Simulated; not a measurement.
# MgZn3: the cost of one run

Method: DFT PBE, scalar-relativistic, plane waves, PAW.

## (1) The starting structure

The structure is cubic, space group Pm-3m (No. 221). Conventional cell: a = 3.966 Å, b = 3.966 Å, c = 3.966 Å, α = 90.00°, β = 90.00°, γ = 90.00°. Around Mg (site symmetry m-3m) lie 12 Zn at 2.80 Å. Zn (site symmetry 4/mmm) has 4 Mg at 2.80 Å and 8 Zn at 2.80 Å as nearest neighbours.

Coordinates:

```
Mg Zn
1.0
     3.96629    0.00000    0.00000
     0.00000    3.96629    0.00000
     0.00000    0.00000    3.96629
Mg Zn
1 3
Cartesian
  0.0000 0.0000 0.0000
  1.9831 1.9831 0.0000
  1.9831 0.0000 1.9831
  0.0000 1.9831 1.9831
```

The structure comes from the Materials Project (structure only).

## (2) Functional and cell changed: PBEsol

Against the listed cell: strain xx, yy, zz, yz, xz, xy = -2.5, -2.5, -2.5, +0.0, +0.0, +0.0 %.

input.yaml

```yaml
crystal:
  lattice:
    - [3.866851522, 0.0, 0.0]
    - [0.0, 3.866851522, 0.0]
    - [0.0, 0.0, 3.866851522]
  atoms:
    - { symbol: Mg, position: [0.0, 0.0, 0.0] }
    - { symbol: Zn, position: [0.5, 0.5, 0.0] }
    - { symbol: Zn, position: [0.5, 0.0, 0.5] }
    - { symbol: Zn, position: [0.0, 0.5, 0.5] }
basis:
  ecutwfc: 420
kpoints:
  mp_grid: { grid: [10, 10, 10] }
hamiltonian:
  xc: pbesol
scf:
  occupations: { method: gaussian, width: 0.1 }
output:
  forces: true
  stress: true
  eigenvalues: true
```

**Question.** How long does this run take on 1 thread of an Arm CPU, shared host, and how much memory does it need?

About 5.6 s, with a peak of 0.35 GiB.
